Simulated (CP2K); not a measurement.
# SnSi2H8O (SMILES [SiH3][SiH2][O][SnH3]) at GFN1-xTB, part 2 of 2

CP2K 2026.2. Earlier steps stand in the parts before.

**3. The distorted shape**

Contents of qs.inp:

```
&FORCE_EVAL
   METHOD QUICKSTEP
   &DFT
      CHARGE 0
      MULTIPLICITY 1
      &QS
         METHOD XTB
         EPS_DEFAULT 1.0E-10
         &XTB
            GFN_TYPE 1
            CHECK_ATOMIC_CHARGES F
         &END
      &END
      &POISSON
         PERIODIC NONE
         POISSON_SOLVER ANALYTIC
      &END
      &SCF
         SCF_GUESS ATOMIC
         EPS_SCF 1.0E-07
         MAX_SCF 40
         &OT ON
            MINIMIZER DIIS
            PRECONDITIONER FULL_SINGLE_INVERSE
         &END
         &OUTER_SCF
            EPS_SCF 1.0E-07
            MAX_SCF 10
         &END
      &END
      &PRINT
         &MOMENTS
            PERIODIC F
            REFERENCE COM
            MAX_MOMENT 1
         &END
         &MO_CUBES
            NLUMO 5
            NHOMO -1
            WRITE_CUBE F
         &END
         &HIRSHFELD OFF
         &END
      &END
   &END
   &SUBSYS
      &CELL
         ABC [angstrom] 15.4 12.6 12.2
         PERIODIC NONE
      &END
      &COORD
         Si    -2.197458    -0.181791     1.036245
         Si    -0.368758    -1.097391     0.297045
         O      0.936642    -0.090491     0.688545
         Sn     2.633842    -1.038991     0.003545
         H     -2.521300     1.982700    -0.033200
         H     -2.175858     0.046509     2.482245
         H     -3.366158    -0.988091     0.685145
         H     -0.409258    -1.241291    -1.168655
         H     -0.217058    -2.392391     0.984445
         H      4.001742    -0.117591     0.384645
         H      2.668142    -2.619591     0.793845
         H      2.428242    -1.245591    -1.708355
      &END
      &TOPOLOGY
         &CENTER_COORDINATES
         &END
      &END
   &END
   &PRINT
      &FORCES ON
      &END
   &END
&END
&GLOBAL
   PROJECT_NAME qs
   RUN_TYPE ENERGY_FORCE
   PRINT_LEVEL MEDIUM
&END
```

Command:

```console
OMP_NUM_THREADS=1 cp2k.psmp -i qs.inp > qs.out 2>&1
```

What it wrote:

```text
CP2K| version string:                                       CP2K version 2026.2
 CP2K| Input file name                                                    qs.inp

 GLOBAL| Basis set file name                                           BASIS_SET
 GLOBAL| Potential file name                                           POTENTIAL
 GLOBAL| Coordinate file name                                      __STD_INPUT__
 GLOBAL| Method name                                                        CP2K
 GLOBAL| Project name                                                         qs
 GLOBAL| Run type                                                   ENERGY_FORCE
 GLOBAL| FFT library                                                       FFTW3
 GLOBAL| Diagonalization library                                       ScaLAPACK
 GLOBAL| Global print level                                               MEDIUM
 GLOBAL| Total number of message passing processes                             1
 GLOBAL| Number of threads for this process                                    1
 GLOBAL| CPU model name                                                  UNKNOWN

 CELL| Volume [angstrom^3]:                                          2367.288000
 CELL| Vector a [angstrom]:      15.400     0.000     0.000   |a| =    15.400000
 CELL| Vector b [angstrom]:       0.000    12.600     0.000   |b| =    12.600000
 CELL| Vector c [angstrom]:       0.000     0.000    12.200   |c| =    12.200000
 CELL| Angle (b,c), alpha [degree]:                                    90.000000
 CELL| Angle (a,c), beta  [degree]:                                    90.000000
 CELL| Angle (a,b), gamma [degree]:                                    90.000000
 CELL| Numerically orthorhombic:                                             YES
 CELL| Periodicity                                                          NONE

 GENERATE|  Preliminary Number of Bonds generated:                             0
 GENERATE|  Achieved consistency in connectivity generation.

 xTB| Parameter file                                             xTB1_parameters
 xTB| Basis expansion STO-NG                                                   6
 xTB| Basis expansion STO-NG for Hydrogen                                      4
 xTB| Repulsive pair potential accuracy                               0.1000E-09
 xTB| Repulsive enhancement factor                                      0.000000
 xTB| Halogen interaction potential                                            T
 xTB| Halogen interaction potential cutoff radius                         20.000
 xTB| Nonbonded interactions                                                   F
 xTB| vdW potential type:                                              DFTD3(BJ)
 xTB| D3 Dispersion: Parameter                                         dftd3.dat
 xTB| Huckel constants ks kp kd                        1.850     2.250     2.000
 xTB| Huckel constants ksp k2sh                                  2.080     2.850
 xTB| Mataga-Nishimoto exponent                                            2.000
 xTB| Repulsion potential exponent                                         1.500
 xTB| Coordination number scaling kcn(s) kcn(p) kc     0.006    -0.003    -0.005
 xTB| Electronegativity scaling                                           -0.007
 xTB| Halogen potential scaling kxr kx2                          1.300     0.440
 xTB| SCC mixer:                                                       AUTO
 xTB| tblite accuracy:                                                 1.000E+00
 xTB| tblite SCC mixer damping:                                            0.400
 xTB| tblite SCC mixer iterations:                                           250
 xTB| tblite SCC mixer memory:                                               250
 xTB| tblite SCC mixer solver:                                         GVD
 xTB| tblite SCC mixer omega0:                                         1.000E-02
 xTB| tblite SCC mixer min weight:                                     1.000E+00
 xTB| tblite SCC mixer max weight:                                     1.000E+05
 xTB| tblite SCC mixer weight factor:                                  1.000E-02

 vdW POTENTIAL|                                                   Pair Potential
 vdW POTENTIAL|          DFT-D3 (Version 3.1)
 vdW POTENTIAL|          Potential Form: S. Grimme et al, JCP 132: 154104 (2010)
 vdW POTENTIAL|          BJ Damping: S. Grimme et al, JCC 32: 1456 (2011)
 vdW POTENTIAL|          Cutoff Radius [Bohr]:                             15.00
 vdW POTENTIAL|          s6 Scaling Factor:                               1.0000
 vdW POTENTIAL|          a1 Damping Factor:                               0.6300
 vdW POTENTIAL|          s8 Scaling Factor:                               2.4000
 vdW POTENTIAL|          a2 Damping Factor:                               5.0000
 vdW POTENTIAL|          Cutoff for CN calculation:                   0.1000E-05

 ATOMIC KIND INFORMATION

  1. Atomic kind: Si                                    Number of atoms:       2

     Orbital Basis Set                                            Silicon_STO-6G

       Number of orbital shell sets:                                           3
       Number of orbital shells:                                               3
       Number of primitive Cartesian functions:                               18
       Number of Cartesian basis functions:                                   10
       Number of spherical basis functions:                                    9
       Norm type:                                                              2

[... 112 lines left out ...]
 Number of orbital functions:                                                 47
 Number of independent orbital functions:                                     47

 SCF WAVEFUNCTION OPTIMIZATION

  ----------------------------------- OT ---------------------------------------
  Minimizer      : DIIS                : direct inversion
                                         in the iterative subspace
                                         using   7 DIIS vectors
                                         safer DIIS on
  Preconditioner : FULL_SINGLE_INVERSE : inversion of
                                         H + eS - 2*(Sc)(c^T*H*c+const)(Sc)^T
  Precond_solver : DEFAULT
  stepsize       :    0.08000000                  energy_gap     :    0.08000000
  eps_taylor     :   0.10000E-15                  max_taylor     :             4
  ----------------------------------- OT ---------------------------------------

  Step     Update method      Time    Convergence         Total energy    Change
  ------------------------------------------------------------------------------
     1 OT DIIS     0.80E-01    0.0     0.11526232       -14.9142649280 -1.49E+01
     2 OT DIIS     0.80E-01    0.0     0.08790561       -15.0737053114 -1.59E-01
     3 OT DIIS     0.80E-01    0.0     0.02633340       -15.1475818207 -7.39E-02
[... 20 lines of this table left out ...]
    24 OT DIIS     0.80E-01    0.0     0.00000008       -15.1574976135 -3.94E-13

  *** SCF run converged in    24 steps ***

  Core Hamiltonian energy:                                    -15.28399544392773
  Repulsive potential energy:                                   0.07960903100458
  Electronic energy:                                            0.04976750265215
  DFTB3 3rd order energy:                                       0.00188366313425
  Dispersion energy:                                           -0.00476236635135
  Correction for halogen bonding:                               0.00000000000000

  Total energy:                                               -15.15749761348810

  outer SCF iter =    1 RMS gradient =   0.75E-07 energy =        -15.1574976135
  outer SCF loop converged in   1 iterations or   24 steps

 MULLIKEN POPULATION ANALYSIS

  # Atom   Element   Kind        Atomic population                    Net charge
       1     Si         1                 3.768600                      0.231400
       2     Si         1                 3.694829                      0.305171
       3     O          2                 6.453392                     -0.453392
[... 8 lines of this table left out ...]
      12     H          4                 0.963400                      0.036600
 # Total charge                          26.000000                      0.000000

 TB_DIPOLE| Dipole type                                             non-periodic
 TB_DIPOLE| Ref. Point [Bohr]      16.38192117      10.91751810      11.28361165
 TB_DIPOLE| Moment [a.u.]           1.62959752      -1.36720441      -0.32526262
 TB_DIPOLE| Moment [Debye]          4.14202336      -3.47508666      -0.82673504
 TB_DIPOLE| Derivative [a.u.]       0.00000000       0.00000000       0.00000000

 -------------------------------------------------------------------------------
 ----                             MULTIGRID INFO                            ----
 -------------------------------------------------------------------------------
 total grid count     :          4160              cutoff [a.u.]            1.00

 PW_GRID| Information for grid number                                          2
 PW_GRID| Cutoff [a.u.]                                                      1.0
 PW_GRID| spherical cutoff:                                                   NO
 PW_GRID|   Bounds   1             -7       7                Points:          15
 PW_GRID|   Bounds   2             -6       5                Points:          12
 PW_GRID|   Bounds   3             -6       5                Points:          12
 PW_GRID| Volume element (a.u.^3)   7.396         Volume (a.u.^3)     15975.2515
 PW_GRID| Grid span                                                    FULLSPACE

 POISSON| Solver                                                        ANALYTIC
 POISSON| Periodicity                                                       NONE

  Eigenvalues of the occupied subspace spin            1
 ---------------------------------------------
      -0.95472568     -0.72847355     -0.62924844     -0.57817568
      -0.53081190     -0.52816393     -0.50878852     -0.49123448
      -0.48666455     -0.46584490     -0.45426196     -0.41300915
      -0.37994003
 Fermi Energy [eV] :  -10.338694

 ENERGY| Total FORCE_EVAL ( QS ) energy [hartree]            -15.157497613488262

 FORCES| Atomic forces [hartree/bohr]
 FORCES|   Atom     x               y               z               |f|
 FORCES|      1 -4.20708604E-02  6.28163206E-02 -6.06946312E-03   7.58464621E-02
 FORCES|      2  5.91858941E-02  8.86571454E-03 -9.28976266E-03   6.05629478E-02
 FORCES|      3 -1.55051830E-02 -3.19229337E-02 -1.40585172E-02   3.81723237E-02
[... 9 lines of this table left out ...]
 FORCES| Sum     3.43014462E-16 -1.43982049E-16 -7.28583860E-17
 FORCES| Total atomic force                                       3.79075317E-16

 MEMORY| Estimated peak process memory [MiB]                                 156

 -------------------------------------------------------------------------------
 ----                             MULTIGRID INFO                            ----
 -------------------------------------------------------------------------------
 total grid count     :         16014              cutoff [a.u.]            1.00

 -------------------------------------------------------------------------------
 -                                                                             -
 -                                T I M I N G                                  -
 -                                                                             -
 -------------------------------------------------------------------------------
 SUBROUTINE                       CALLS  ASD         SELF TIME        TOTAL TIME
                                MAXIMUM       AVERAGE  MAXIMUM  AVERAGE  MAXIMUM
 CP2K                                 1  1.0    0.006    0.006    0.408    0.408
 qs_forces                            1  2.0    0.000    0.000    0.293    0.293
 qs_energies                          1  3.0    0.000    0.000    0.289    0.289
 scf_env_do_scf                       1  4.0    0.000    0.000    0.267    0.267
 scf_env_do_scf_inner_loop           24  5.0    0.002    0.002    0.252    0.252
 qs_scf_new_mos                      24  6.0    0.000    0.000    0.230    0.230
 qs_scf_loop_do_ot                   24  7.0    0.000    0.000    0.230    0.230
 ot_scf_mini                         24  8.0    0.000    0.000    0.219    0.219
 dbcsr_multiply_generic             534 11.1    0.013    0.013    0.204    0.204
 ot_mini                             24  9.0    0.000    0.000    0.143    0.143
 qs_ot_get_derivative                24 10.0    0.000    0.000    0.118    0.118
 qs_init_subsys                       1  2.0    0.003    0.003    0.107    0.107
 qs_dispersion_pairpot_init           1  3.0    0.095    0.095    0.095    0.095
 qs_ot_get_derivative_diag           23 11.0    0.000    0.000    0.089    0.089
 make_m2s                          1068 12.1    0.006    0.006    0.083    0.083
 -------------------------------------------------------------------------------

 -------------------------------------------------------------------------------
```

It took 0.76 s on 1 thread of Arm Neoverse N1, shared host; peak memory 0.15 GiB.

**4. What came out**

This closing draws on all 2 parts.

At GFN1-xTB:

| quantity | value |
| --- | --- |
| first shape: total energy | -15.24583 Eh |
| first shape: dipole moment (from atomic charges alone) | 4.55 D |
| first shape: HOMO energy | -10.73 eV |
| first shape: dispersion energy | -11.54 kJ/mol |
| first shape: largest force on an atom | 3.029 eV/Å |
| distorted shape: total energy | -15.15750 Eh |
| distorted shape: dipole moment (from atomic charges alone) | 5.47 D |
| distorted shape: HOMO energy | -10.34 eV |
| distorted shape: dispersion energy | -12.50 kJ/mol |
| distorted shape: largest force on an atom | 3.900 eV/Å |
| energy change with the Si1–H5 bond stretched from 1.522 to 2.436 Å | 2.404 eV |

In words: One bond (distorted shape) is far stretched, which a spin-restricted single reference describes badly. With the Si1–H5 bond stretched from 1.522 to 2.436 Å the energy rises by 2.40 eV (55 kcal/mol). The first shape isn't relaxed at this level, so the change isn't measured from a minimum. A restricted reference can't describe the breaking bond well at this length. The largest force (first shape) is 3.03 eV/Å: the shape isn't a stationary point for this species at this level. The dipole (first shape) comes from point charges on the atoms alone, without atomic dipoles, so it is partial. The dipole (distorted shape) comes from point charges on the atoms alone, without atomic dipoles, so it is partial.
